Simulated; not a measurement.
# NbGaSe3: what a guessed cell relaxes into, part 2 of 3

The task: take a trial cell of NbGaSe3 to zero force and stress.

DFT PBE, scalar-relativistic, plane waves, PAW. The steps go on from the part before.

## (3) Coarse relaxation

input.yaml

```yaml
crystal:
  lattice:
    - [4.59054586, 0.0, 0.0]
    - [0.0, 4.59054586, 0.0]
    - [0.0, 0.0, 4.59054586]
  atoms:
    - { symbol: Nb, position: [0.0, 0.0, 0.0] }
    - { symbol: Ga, position: [0.5, 0.5, 0.5] }
    - { symbol: Se, position: [0.5, 0.0, 0.0] }
    - { symbol: Se, position: [0.0, 0.5, 0.0] }
    - { symbol: Se, position: [0.0, 0.0, 0.5] }
basis:
  ecutwfc: 420
kpoints:
  mp_grid: { grid: [4, 4, 4] }
hamiltonian:
  xc: pbe
scf:
  occupations: { method: gaussian, width: 0.1 }
  lower_state_search: "off"
output:
  forces: true
  stress: true
  eigenvalues: true
relax:
  adjacent_minimum: "off"
  f_tol: 0.04
  max_steps: 70
  cell: { stress_tol: 0.4 }
```

Command:

```sh
dft run input.yaml --threads 1 --pin off --max-ram 2560MiB --backend cpu --events-out ev --progress --plain --runs-dir out
```

The program printed:

```text
Warning: RAYON_NUM_THREADS=1 ignored (pool sized by the plan → 1); use --threads N
Engine: dft, x86_64-unknown-linux-gnu
Pseudopotentials: kind: paw
Pseudopotential: Nb, paw, valence charge 13, recommended cutoff 420 eV (normal), Nb.paw
Pseudopotential: Ga, paw, valence charge 13, recommended cutoff 420 eV (normal), Ga.paw
Pseudopotential: Se, paw, valence charge 16, recommended cutoff 420 eV (normal), Se.paw
Functional definition: PBE
  parameter kappa = 0.804
  parameter beta = 0.06672455060314922
  exchange = pbe_x(kappa = kappa, mu = beta*pi^2/3)
  correlation = pbe_c(beta = beta)
Crystal: 5 atoms, lattice volume = 96.737 Å³
Basis set: ecut = 420 eV, 1863 PW (Γ), exchange–correlation on 64×64×64 points (8 copies of the dense FFT grid, shifted against one another)
Bands: 45, of which v1, the nominal top of the filled ones, is band 37 counted from 1 (36 counted from 0)
Symmetry: 48 space group operations
Space group: Pm-3m (ITA 221), of the structure as read, at distance tolerance 4.6e-5 Å
k-points: 10 of 64
Non-local potential: Nb, projectors of the file, l = 0: 3, l = 1: 2, l = 2: 2, l = 3: 1
Non-local potential: Ga, projectors of the file, l = 0: 2, l = 1: 2, l = 2: 3, l = 3: 1
Non-local potential: Se, projectors of the file, l = 0: 2, l = 1: 2, l = 2: 3, l = 3: 1
PAW form: soft (Blöchl's): semilocal exchange-correlation on the pseudo side does not see the compensation charge
PAW one-centre angular grid: Nb, 590 points (default); XC on 64 Gauss nodes
PAW one-centre angular grid: Ga, 590 points (default); XC on 64 Gauss nodes
PAW one-centre angular grid: Se, 590 points (default); XC on 64 Gauss nodes
Initial density: superposition of atomic densities (neutral atoms: chi_scale 0, normalization atom), corrected by the library's trained network
Initial wavefunctions: pseudopotential atomic-orbital guess
Functional: x = pbe(κ = 0.804, μ = 0.2195149727645171), c = pbe(β = 0.06672455060314922)
SCF iter   1: F=—  HF=-24741.050564 eV  |F-HF|=—  |Δ(HF+E_count)|=         —  Δρ=6.26e-3  dr2=6.05e-2  ethr=1.77e-3  ⟨swp⟩=6.4  Hψ=1626  notcnv=0  defer=1
preconditioner: auto → Resta (q_TF=auto, 2.609 Å⁻¹)  ε∞=4.8  [insulator: Δε(μ)=0.821 eV  Ē_g=11.680 eV  σ=0.100 eV  W_gap=1.00  n_scr=26 (ndim 8)  ℏωp=22.7 eV  f_vac=0.001  D(μ)=0.00/eV (n_scr^D=0)  ε∞_Penn≈4.8]
SCF iter   2: F=—  HF=-24741.042644 eV  |F-HF|=—  |Δ(HF+E_count)|=   7.92e-3  Δρ=3.32e-3  dr2=1.74e-2  ethr=8.18e-5  ⟨swp⟩=1.6  Hψ=551  notcnv=0  defer=1
SCF iter   3: F=—  HF=-24741.038822 eV  |F-HF|=—  |Δ(HF+E_count)|=   3.82e-3  Δρ=6.59e-4  dr2=7.53e-4  ethr=2.35e-5  ⟨swp⟩=2.0  Hψ=683  notcnv=0  defer=1
SCF iter   4: F=—  HF=-24741.038733 eV  |F-HF|=—  |Δ(HF+E_count)|=   8.93e-5  Δρ=2.93e-4  dr2=7.26e-5  ethr=1.02e-6  ⟨swp⟩=2.0  Hψ=792  notcnv=0  defer=1
SCF iter   5: F=—  HF=-24741.038677 eV  |F-HF|=—  |Δ(HF+E_count)|=   5.55e-5  Δρ=8.46e-5  dr2=5.98e-6  ethr=9.81e-8  ⟨swp⟩=2.0  Hψ=789  notcnv=0  defer=1
SCF iter   6: F=—  HF=-24741.038651 eV  |F-HF|=—  |Δ(HF+E_count)|=   2.64e-5  Δρ=4.12e-5  dr2=9.67e-7  ethr=8.08e-9  ⟨swp⟩=3.0  Hψ=827  notcnv=0  defer=1
SCF iter   7: F=-24741.038652 eV  HF=-24741.038652 eV  |F-HF|=6.06e-8  |Δ(HF+E_count)|=   1.38e-6  Δρ=8.25e-6  dr2=5.85e-8  ethr=1.35e-10  ⟨swp⟩=7.8  Hψ=2082  notcnv=0
SCF 1 converged in 7 iterations: F = -24741.038652 eV  dr2 = 5.85e-8
relax step   1: F+E_penalty+E_count = -24741.03865212 eV  Δ(F+E_penalty+E_count) = +0.000e0 eV  max|allowed force component| = 6.363e-29 eV/Å  Δτ_max = 0.0000 Å  P = +38.032 GPa  Ω = 96.737 Å³  (7 SCF iters, dr2 threshold 1.00e-7 eV, accepted)
Crystal: 5 atoms, lattice volume = 111.586 Å³
Basis set: ecut = 420 eV, 2109 PW (Γ), exchange–correlation on 64×64×64 points (8 copies of the dense FFT grid, shifted against one another)
Initial density: handed on by an earlier stage of this run
Initial wavefunctions: those handed on with the density
iter 1 solved again at ethr=8.09e-4 eV; its pass at ethr=3.10e-3 eV (dr2=5.99e-1 eV) is discarded
SCF iter   1: F=—  HF=-24743.479507 eV  |F-HF|=—  |Δ(HF+E_count)|=         —  Δρ=1.45e-2  dr2=5.97e-1  ethr=8.09e-4  ⟨swp⟩=1.1  Hψ=2365  notcnv=0
preconditioner: auto → Resta (q_TF=auto, 2.548 Å⁻¹)  ε∞=4.6  [insulator: Δε(μ)=0.778 eV  Ē_g=11.076 eV  σ=0.100 eV  W_gap=1.00  n_scr=26 (ndim 8)  ℏωp=21.1 eV  f_vac=0.025  D(μ)=0.00/eV (n_scr^D=0)  ε∞_Penn≈4.6]
SCF iter   2: F=—  HF=-24743.364248 eV  |F-HF|=—  |Δ(HF+E_count)|=   1.15e-1  Δρ=4.67e-3  dr2=2.38e-2  ethr=8.07e-4  ⟨swp⟩=3.0  Hψ=655  notcnv=0
SCF iter   3: F=—  HF=-24743.358342 eV  |F-HF|=—  |Δ(HF+E_count)|=   5.91e-3  Δρ=2.47e-3  dr2=7.52e-3  ethr=3.21e-5  ⟨swp⟩=2.0  Hψ=858  notcnv=0
SCF iter   4: F=—  HF=-24743.357477 eV  |F-HF|=—  |Δ(HF+E_count)|=   8.65e-4  Δρ=9.88e-4  dr2=1.51e-3  ethr=1.02e-5  ⟨swp⟩=2.3  Hψ=799  notcnv=0  defer=1
SCF iter   5: F=—  HF=-24743.357375 eV  |F-HF|=—  |Δ(HF+E_count)|=   1.02e-4  Δρ=3.01e-4  dr2=1.41e-4  ethr=2.04e-6  ⟨swp⟩=2.0  Hψ=765  notcnv=0  defer=1
SCF iter   6: F=—  HF=-24743.357455 eV  |F-HF|=—  |Δ(HF+E_count)|=   8.05e-5  Δρ=1.41e-4  dr2=1.45e-5  ethr=1.90e-7  ⟨swp⟩=2.0  Hψ=766  notcnv=0  defer=1
SCF iter   7: F=—  HF=-24743.357448 eV  |F-HF|=—  |Δ(HF+E_count)|=   7.66e-6  Δρ=4.84e-5  dr2=2.34e-6  ethr=1.96e-8  ⟨swp⟩=3.0  Hψ=645  notcnv=0  defer=1
SCF iter   8: F=-24743.357450 eV  HF=-24743.357450 eV  |F-HF|=1.59e-7  |Δ(HF+E_count)|=   2.01e-6  Δρ=1.57e-5  dr2=4.67e-7  ethr=6.76e-10  ⟨swp⟩=9.3  Hψ=2244  notcnv=0
SCF 2 converged in 8 iterations: F = -24743.357450 eV  dr2 = 4.67e-7
relax step   2: F+E_penalty+E_count = -24743.35744957 eV  Δ(F+E_penalty+E_count) = -2.319e0 eV  max|allowed force component| = 3.734e-30 eV/Å  Δτ_max = 0.0000 Å  P = +14.571 GPa  Ω = 111.586 Å³  energy of the carried Pulay correction = -2.314e-3 eV  (8 SCF iters, dr2 threshold 5.00e-7 eV, accepted)
Crystal: 5 atoms, lattice volume = 123.307 Å³
Basis set: ecut = 420 eV, 2469 PW (Γ), exchange–correlation on 64×64×64 points (8 copies of the dense FFT grid, shifted against one another)
iter 1 solved again at ethr=2.94e-4 eV; its pass at ethr=3.10e-3 eV (dr2=2.17e-1 eV) is discarded
SCF iter   1: F=—  HF=-24744.049032 eV  |F-HF|=—  |Δ(HF+E_count)|=         —  Δρ=8.36e-3  dr2=2.17e-1  ethr=2.94e-4  ⟨swp⟩=1.7  Hψ=2388  notcnv=0
preconditioner: auto → Resta (q_TF=auto, 2.506 Å⁻¹)  ε∞=4.6  [insulator: Δε(μ)=0.708 eV  Ē_g=10.594 eV  σ=0.100 eV  W_gap=1.00  n_scr=26 (ndim 8)  ℏωp=20.1 eV  f_vac=0.033  D(μ)=0.00/eV (n_scr^D=0)  ε∞_Penn≈4.6]
SCF iter   2: F=—  HF=-24744.012248 eV  |F-HF|=—  |Δ(HF+E_count)|=   3.68e-2  Δρ=3.51e-3  dr2=1.79e-2  ethr=2.93e-4  ⟨swp⟩=2.7  Hψ=634  notcnv=0
SCF iter   3: F=—  HF=-24744.009017 eV  |F-HF|=—  |Δ(HF+E_count)|=   3.23e-3  Δρ=1.70e-3  dr2=3.94e-3  ethr=2.42e-5  ⟨swp⟩=2.3  Hψ=676  notcnv=0
SCF iter   4: F=—  HF=-24744.008420 eV  |F-HF|=—  |Δ(HF+E_count)|=   5.97e-4  Δρ=4.98e-4  dr2=3.36e-4  ethr=5.32e-6  ⟨swp⟩=2.1  Hψ=772  notcnv=0
SCF iter   5: F=—  HF=-24744.008352 eV  |F-HF|=—  |Δ(HF+E_count)|=   6.78e-5  Δρ=2.08e-4  dr2=5.78e-5  ethr=4.54e-7  ⟨swp⟩=2.0  Hψ=803  notcnv=0
SCF iter   6: F=—  HF=-24744.008408 eV  |F-HF|=—  |Δ(HF+E_count)|=   5.60e-5  Δρ=8.43e-5  dr2=8.35e-6  ethr=7.81e-8  ⟨swp⟩=2.0  Hψ=802  notcnv=0
SCF iter   7: F=—  HF=-24744.008414 eV  |F-HF|=—  |Δ(HF+E_count)|=   6.09e-6  Δρ=3.81e-5  dr2=1.23e-6  ethr=1.13e-8  ⟨swp⟩=2.0  Hψ=798  notcnv=0
SCF iter   8: F=-24744.008415 eV  HF=-24744.008415 eV  |F-HF|=1.39e-7  |Δ(HF+E_count)|=   7.31e-7  Δρ=1.08e-5  dr2=2.03e-7  ethr=6.76e-10  ⟨swp⟩=7.8  Hψ=2064  notcnv=0
SCF 3 converged in 8 iterations: F = -24744.008415 eV  dr2 = 2.03e-7
relax step   3: F+E_penalty+E_count = -24744.00841487 eV  Δ(F+E_penalty+E_count) = -6.510e-1 eV  max|allowed force component| = 3.120e-30 eV/Å  Δτ_max = 0.0000 Å  P = +4.107 GPa  Ω = 123.307 Å³  energy of the carried Pulay correction = -3.922e-3 eV  (8 SCF iters, dr2 threshold 5.00e-7 eV, accepted)
Crystal: 5 atoms, lattice volume = 128.603 Å³
Basis set: ecut = 420 eV, 2517 PW (Γ), exchange–correlation on 64×64×64 points (8 copies of the dense FFT grid, shifted against one another)
iter 1 solved again at ethr=4.08e-5 eV; its pass at ethr=3.10e-3 eV (dr2=3.02e-2 eV) is discarded
SCF iter   1: F=—  HF=-24744.091844 eV  |F-HF|=—  |Δ(HF+E_count)|=         —  Δρ=3.09e-3  dr2=3.01e-2  ethr=4.08e-5  ⟨swp⟩=1.4  Hψ=2417  notcnv=0
preconditioner: auto → Resta (q_TF=auto, 2.488 Å⁻¹)  ε∞=4.6  [insulator: Δε(μ)=0.659 eV  Ē_g=10.398 eV  σ=0.100 eV  W_gap=1.00  n_scr=26 (ndim 8)  ℏωp=19.6 eV  f_vac=0.037  D(μ)=0.00/eV (n_scr^D=0)  ε∞_Penn≈4.6]
SCF iter   2: F=—  HF=-24744.087007 eV  |F-HF|=—  |Δ(HF+E_count)|=   4.84e-3  Δρ=1.47e-3  dr2=3.49e-3  ethr=4.06e-5  ⟨swp⟩=2.0  Hψ=550  notcnv=0
SCF iter   3: F=—  HF=-24744.086462 eV  |F-HF|=—  |Δ(HF+E_count)|=   5.45e-4  Δρ=6.85e-4  dr2=6.47e-4  ethr=4.72e-6  ⟨swp⟩=2.0  Hψ=506  notcnv=0
SCF iter   4: F=—  HF=-24744.086349 eV  |F-HF|=—  |Δ(HF+E_count)|=   1.13e-4  Δρ=1.47e-4  dr2=2.74e-5  ethr=8.74e-7  ⟨swp⟩=2.0  Hψ=630  notcnv=0
SCF iter   5: F=—  HF=-24744.086444 eV  |F-HF|=—  |Δ(HF+E_count)|=   9.44e-5  Δρ=1.02e-4  dr2=1.19e-5  ethr=3.70e-8  ⟨swp⟩=3.0  Hψ=865  notcnv=0
SCF iter   6: F=—  HF=-24744.086434 eV  |F-HF|=—  |Δ(HF+E_count)|=   1.01e-5  Δρ=2.96e-5  dr2=1.51e-6  ethr=1.61e-8  ⟨swp⟩=3.0  Hψ=833  notcnv=0
SCF iter   7: F=—  HF=-24744.086436 eV  |F-HF|=—  |Δ(HF+E_count)|=   2.23e-6  Δρ=1.14e-5  dr2=2.51e-7  ethr=6.76e-10  ⟨swp⟩=7.3  Hψ=2316  notcnv=0
SCF iter   8: F=-24744.086436 eV  HF=-24744.086436 eV  |F-HF|=5.63e-8  |Δ(HF+E_count)|=   1.72e-7  Δρ=6.07e-6  dr2=4.03e-8  ethr=3.39e-10  ⟨swp⟩=4.6  Hψ=1638  notcnv=0
SCF 4 converged in 8 iterations: F = -24744.086436 eV  dr2 = 4.03e-8
relax step   4: F+E_penalty+E_count = -24744.08643565 eV  Δ(F+E_penalty+E_count) = -7.802e-2 eV  max|allowed force component| = 4.799e-30 eV/Å  Δτ_max = 0.0000 Å  P = +0.767 GPa  Ω = 128.603 Å³  energy of the carried Pulay correction = -4.594e-3 eV  (8 SCF iters, dr2 threshold 5.00e-7 eV, accepted)
Crystal: 5 atoms, lattice volume = 130.013 Å³
iter 1 solved again at ethr=3.18e-6 eV; its pass at ethr=3.10e-3 eV (dr2=2.35e-3 eV) is discarded
SCF iter   1: F=—  HF=-24744.089800 eV  |F-HF|=—  |Δ(HF+E_count)|=         —  Δρ=7.55e-4  dr2=1.80e-3  ethr=3.18e-6  ⟨swp⟩=3.0  Hψ=2091  notcnv=0
preconditioner: auto → Resta (q_TF=auto, 2.484 Å⁻¹)  ε∞=4.6  [insulator: Δε(μ)=0.649 eV  Ē_g=10.351 eV  σ=0.100 eV  W_gap=1.00  n_scr=32 (ndim 8)  ℏωp=19.5 eV  f_vac=0.037  D(μ)=0.00/eV (n_scr^D=0)  ε∞_Penn≈4.6]
SCF iter   2: F=—  HF=-24744.089524 eV  |F-HF|=—  |Δ(HF+E_count)|=   2.76e-4  Δρ=3.75e-4  dr2=2.47e-4  ethr=2.43e-6  ⟨swp⟩=2.0  Hψ=520  notcnv=0
SCF iter   3: F=—  HF=-24744.089549 eV  |F-HF|=—  |Δ(HF+E_count)|=   2.51e-5  Δρ=1.77e-4  dr2=4.41e-5  ethr=3.34e-7  ⟨swp⟩=2.0  Hψ=775  notcnv=0
SCF iter   4: F=—  HF=-24744.089541 eV  |F-HF|=—  |Δ(HF+E_count)|=   7.69e-6  Δρ=5.23e-5  dr2=3.69e-6  ethr=5.96e-8  ⟨swp⟩=2.0  Hψ=648  notcnv=0
SCF iter   5: F=—  HF=-24744.089541 eV  |F-HF|=—  |Δ(HF+E_count)|=   7.40e-7  Δρ=2.06e-5  dr2=6.52e-7  ethr=6.76e-10  ⟨swp⟩=7.6  Hψ=2290  notcnv=0
SCF iter   6: F=-24744.089541 eV  HF=-24744.089541 eV  |F-HF|=1.49e-7  |Δ(HF+E_count)|=   4.91e-7  Δρ=9.26e-6  dr2=1.28e-7  ethr=6.76e-10  ⟨swp⟩=4.3  Hψ=1585  notcnv=0
SCF 5 converged in 6 iterations: F = -24744.089541 eV  dr2 = 1.28e-7
relax step   5: F+E_penalty+E_count = -24744.08954121 eV  Δ(F+E_penalty+E_count) = -3.106e-3 eV  max|allowed force component| = 1.219e-29 eV/Å  Δτ_max = 0.0000 Å  P = -0.015 GPa  Ω = 130.013 Å³  energy of the carried Pulay correction = -4.768e-3 eV  (6 SCF iters, dr2 threshold 5.00e-7 eV, accepted)
Basis set: ecut = 420 eV, 2517 PW (Γ), exchange–correlation on 72×72×72 points (8 copies of the dense FFT grid, shifted against one another)
Initial wavefunctions: pseudopotential atomic-orbital guess (no wavefunctions were taken with the density)
iter 1 solved again at ethr=3.32e-7 eV; its pass at ethr=3.10e-3 eV (dr2=2.46e-4 eV) is discarded
SCF iter   1: F=—  HF=-24744.047635 eV  |F-HF|=—  |Δ(HF+E_count)|=         —  Δρ=2.07e-3  dr2=1.88e-4  ethr=3.32e-7  ⟨swp⟩=3.0  Hψ=2596  notcnv=0
preconditioner: auto → Resta (q_TF=auto, 2.484 Å⁻¹)  ε∞=4.6  [insulator: Δε(μ)=0.649 eV  Ē_g=10.352 eV  σ=0.100 eV  W_gap=1.00  n_scr=32 (ndim 8)  ℏωp=19.5 eV  f_vac=0.030  D(μ)=0.00/eV (n_scr^D=0)  ε∞_Penn≈4.6]
SCF iter   2: F=—  HF=-24744.087625 eV  |F-HF|=—  |Δ(HF+E_count)|=   4.00e-2  Δρ=1.07e-3  dr2=6.87e-5  ethr=2.55e-7  ⟨swp⟩=2.0  Hψ=808  notcnv=0
SCF iter   3: F=—  HF=-24744.098692 eV  |F-HF|=—  |Δ(HF+E_count)|=   1.11e-2  Δρ=4.72e-4  dr2=1.53e-5  ethr=9.28e-8  ⟨swp⟩=2.0  Hψ=628  notcnv=0
SCF iter   4: F=—  HF=-24744.101396 eV  |F-HF|=—  |Δ(HF+E_count)|=   2.70e-3  Δρ=3.11e-5  dr2=1.16e-6  ethr=2.07e-8  ⟨swp⟩=2.0  Hψ=630  notcnv=0
SCF iter   5: F=—  HF=-24744.101395 eV  |F-HF|=—  |Δ(HF+E_count)|=   1.14e-6  Δρ=1.31e-5  dr2=2.47e-7  ethr=1.57e-9  ⟨swp⟩=2.0  Hψ=810  notcnv=0
SCF iter   6: F=—  HF=-24744.101395 eV  |F-HF|=—  |Δ(HF+E_count)|=   5.31e-7  Δρ=7.21e-6  dr2=1.41e-7  ethr=3.34e-10  ⟨swp⟩=2.6  Hψ=780  notcnv=0
SCF iter   7: F=—  HF=-24744.101395 eV  |F-HF|=—  |Δ(HF+E_count)|=   2.79e-8  Δρ=4.11e-6  dr2=2.04e-8  ethr=1.91e-10  ⟨swp⟩=2.0  Hψ=604  notcnv=0
SCF iter   8: F=-24744.101395 eV  HF=-24744.101395 eV  |F-HF|=9.28e-9  |Δ(HF+E_count)|=   1.26e-7  Δρ=1.15e-6  dr2=1.39e-9  ethr=4.32e-12  ⟨swp⟩=2.9  Hψ=1676  notcnv=0
SCF 6 converged in 8 iterations: F = -24744.101395 eV  dr2 = 1.39e-9
relax step   6: F+E_penalty+E_count = -24744.10139541 eV  Δ(F+E_penalty+E_count) = -1.185e-2 eV  max|allowed force component| = 3.426e-30 eV/Å  Δτ_max = 0.0000 Å  P = +0.192 GPa  Ω = 130.013 Å³  stress off target by 1.92e-1 GPa  SCF on the basis re-selected at this cell (its energy is not comparable with the rows above)  (8 SCF iters)
basis re-selected at this cell: Δ(F+E_penalty+E_count) = -1.185e-2 eV, ΔP = +0.207 GPa vs the last step (what re-selecting the basis moved, of the pressure what is left beyond the Pulay correction that the steps carried, after the strain that the cell walked since its last selection, with what the two solves' SCF thresholds leave and, on support functions, any second-order correction that the steps lacked; it is no measure of the basis error at this ecutwfc). The dense FFT grid was sized anew with the basis: this SCF ran on 36×36×36 points, the steps before it on 32×32×32, so part of this shift can come from that change (see relax.cell in the input reference). This SCF's stress stands 1.92e-1 GPa from its target on what of the cell is left free (relax.cell.stress_tol is 4.00e-1 GPa) and its largest allowed force component is 3.43e-30 eV/Å (relax.f_tol is 4.00e-2 eV/Å): within both
SCF converged after 8 iterations
Free energy (F): -24744.101395 eV
Harris-Foulkes:  -24744.101395 eV  (|F-HF|=9.28e-9)
Internal energy: -24744.101395 eV  (E = F + TS)
E sigma→0 (E₀):  -24744.101395 eV
Entropy (-TS):   -0.000000 eV (-0.000 meV/atom)
Fermi energy:    7.851493 eV
--- Per-component energies (eV) ---
  E_band       = -1421.320624
  E_kinetic    = 859.459030
  E_local      = -10759.611847  (includes V_loc(G=0)·N_el)
  E_nonlocal   = -1250.006744
  E_hartree    = 5069.595695
  E_xc         = -555.746827
  E_vxc        = -562.671070  (∫ρ·V_xc dr)
  E_paw        = -10787.721357  (= ΣΔE_a)
  E_vpaw       = 152.320026  (= ΣTr[D̂ρ^β])
  E_aug_tail   = -0.001902  (compensation charges beyond the density's cutoff)
  E_ewald      = -7320.067443
  E_smearing   = -0.000000  (= −TS)
  E_closure    = -0.000000  (closes the sum)
  Σ components = -24744.101395   (vs F -24744.101395, Δ=0.00e0)
--- Forces (eV/Å), atoms counted from 1 ---
  atom   1  Nb    -0.00000000    -0.00000000    -0.00000000
  atom   2  Ga     0.00000000    -0.00000000     0.00000000
  atom   3  Se    -0.00000000     0.00000000     0.00000000
  atom   4  Se    -0.00000000     0.00000000     0.00000000
  atom   5  Se    -0.00000000     0.00000000     0.00000000
  max |Σ_I F_I| component: 3.91e-30 eV/Å
--- Stress (GPa, compression-positive) ---
        0.192495       0.000000       0.000000
        0.000000       0.192495       0.000000
        0.000000       0.000000       0.192495
  P = ⅓ Tr σ = 0.1925 GPa (1.925 kbar)
--- Band table (eV; the first three rows and the last of 10) ---
  k-point 0: bands = ["-48.0640", "-39.4211", "-39.4211", "-39.4184", "-39.4068", "-39.4068", "-39.4068", "-39.4067", "-39.4067", "-39.4058", "-39.4053", "-39.4053", "-39.4053", "-39.4031", "-39.4031", "-39.4031", "-24.1377", "-24.1377", "-24.1377", "-7.0454", "-7.0454", "-7.0421", "-7.0421", "-7.0421", "-5.6310", "-4.4375", "-4.4375", "3.4355", "4.1245", "4.1245", "4.1245", "6.7933", "6.7933", "6.7933", "7.1526", "7.1526", "7.1526", "7.3010", "7.3010", "7.3010", "9.0042", "9.0042", "12.0183", "12.0183", "12.0183"]
  k-point 1: bands = ["-48.0638", "-39.4217", "-39.4211", "-39.4190", "-39.4068", "-39.4068", "-39.4068", "-39.4067", "-39.4066", "-39.4059", "-39.4053", "-39.4050", "-39.4050", "-39.4034", "-39.4034", "-39.4031", "-24.1386", "-24.1375", "-24.1375", "-7.0446", "-7.0443", "-7.0425", "-7.0425", "-7.0421", "-5.4506", "-4.4337", "-4.4293", "2.8730", "3.9924", "4.2854", "4.2854", "5.6831", "5.6831", "6.5361", "6.5482", "7.1717", "7.1917", "7.1917", "8.6387", "8.6387", "9.0172", "10.1124", "10.9190", "11.4826", "11.4826"]
  k-point 2: bands = ["-48.0635", "-39.4226", "-39.4211", "-39.4193", "-39.4068", "-39.4068", "-39.4068", "-39.4067", "-39.4064", "-39.4061", "-39.4053", "-39.4042", "-39.4042", "-39.4042", "-39.4042", "-39.4031", "-24.1395", "-24.1372", "-24.1372", "-7.0439", "-7.0432", "-7.0429", "-7.0429", "-7.0420", "-5.2433", "-4.4454", "-4.4211", "2.7780", "3.0634", "4.7523", "4.7523", "4.8178", "4.8178", "6.3120", "6.9929", "7.1912", "7.2678", "7.2678", "9.0266", "9.3962", "9.3962", "9.5470", "10.8790", "11.1530", "11.1530"]
  k-point 9: bands = ["-48.0624", "-39.4226", "-39.4226", "-39.4226", "-39.4071", "-39.4066", "-39.4066", "-39.4066", "-39.4066", "-39.4066", "-39.4044", "-39.4044", "-39.4044", "-39.4038", "-39.4038", "-39.4038", "-24.1384", "-24.1384", "-24.1384", "-7.0463", "-7.0463", "-7.0463", "-7.0413", "-7.0413", "-4.3419", "-4.3419", "-4.3419", "2.1570", "3.2969", "3.3322", "3.3322", "3.3322", "3.4522", "3.4522", "8.2014", "8.2014", "8.2014", "9.2155", "9.2155", "9.2155", "12.6642", "12.6642", "12.6642", "13.7822", "13.7822"]
--- Relaxed structure (5 steps of the walk, 5 accepted, 1 SCFs on fresh bases) ---
  F+E_penalty+E_count = -24744.10139541 eV   max|allowed force component| = 3.426e-30 eV/Å   (the final SCF, on the basis selected at the relaxed cell)
  cell:  # Å, volume = 130.0127 Å³
    - [5.065961874705837, 1.2438297557500903e-34, -4.49383653690355e-34]
    - [-1.9299422984380427e-33, 5.065961874705837, 1.0271626370065257e-33]
    - [5.7777898331617076e-34, 1.0271626370065257e-33, 5.065961874705837]
  atoms:
    - { symbol: Nb, position: [3.884965280583388e-33, -2.2935000216546343e-34, 1.622231722633886e-34] }
    - { symbol: Ga, position: [0.5, 0.5, 0.5] }
    - { symbol: Se, position: [0.5, 2.741012221001923e-34, -1.5942622101745225e-34] }
    - { symbol: Se, position: [-1.1495469620732594e-33, 0.5, -1.03487196099045e-34] }
    - { symbol: Se, position: [-1.38728781797649e-33, -3.1325853954308017e-34, 0.5] }
```

It took 12 s on 1 thread of Intel Xeon 6975P-C (Granite Rapids), shared host; peak memory 0.44 GiB.

The steps of the relaxation:

| step | energy from step 1 (eV/cell) | largest force component (eV/Å) | pressure (GPa) | volume (Å³) |
| --- | --- | --- | --- | --- |
| 1 | 0.0000 | 0.0000 | 38.03 | 96.74 |
| 2 | -2.3188 | 0.0000 | 14.57 | 111.59 |
| 3 | -2.9698 | 0.0000 | 4.11 | 123.31 |
| 4 | -3.0478 | 0.0000 | 0.77 | 128.60 |
| 5 | -3.0509 | 0.0000 | -0.01 | 130.01 |
| 6 | -3.0627 | 0.0000 | 0.19 | 130.01 |

Step 1 is the start. Step 6 repeats the geometry before it on a plane-wave basis chosen anew for that cell, so its energy need not be comparable with the rows above.

|  | before | after | change |
| --- | --- | --- | --- |
| a (Å) | 4.591 | 5.066 | +10.4 % |
| b (Å) | 4.591 | 5.066 | +10.4 % |
| c (Å) | 4.591 | 5.066 | +10.4 % |
| volume (Å³/atom) | 19.35 | 26.00 | +34.4 % |
| shortest distance (Å) | 2.295 | 2.533 | +10.4 % |
| space group (0.01 Å) | Pm-3m | Pm-3m | same |

The run keeps the 48 symmetry operations of the start, so it could not have lowered the symmetry.

(Part 2 of 3 ends here.)
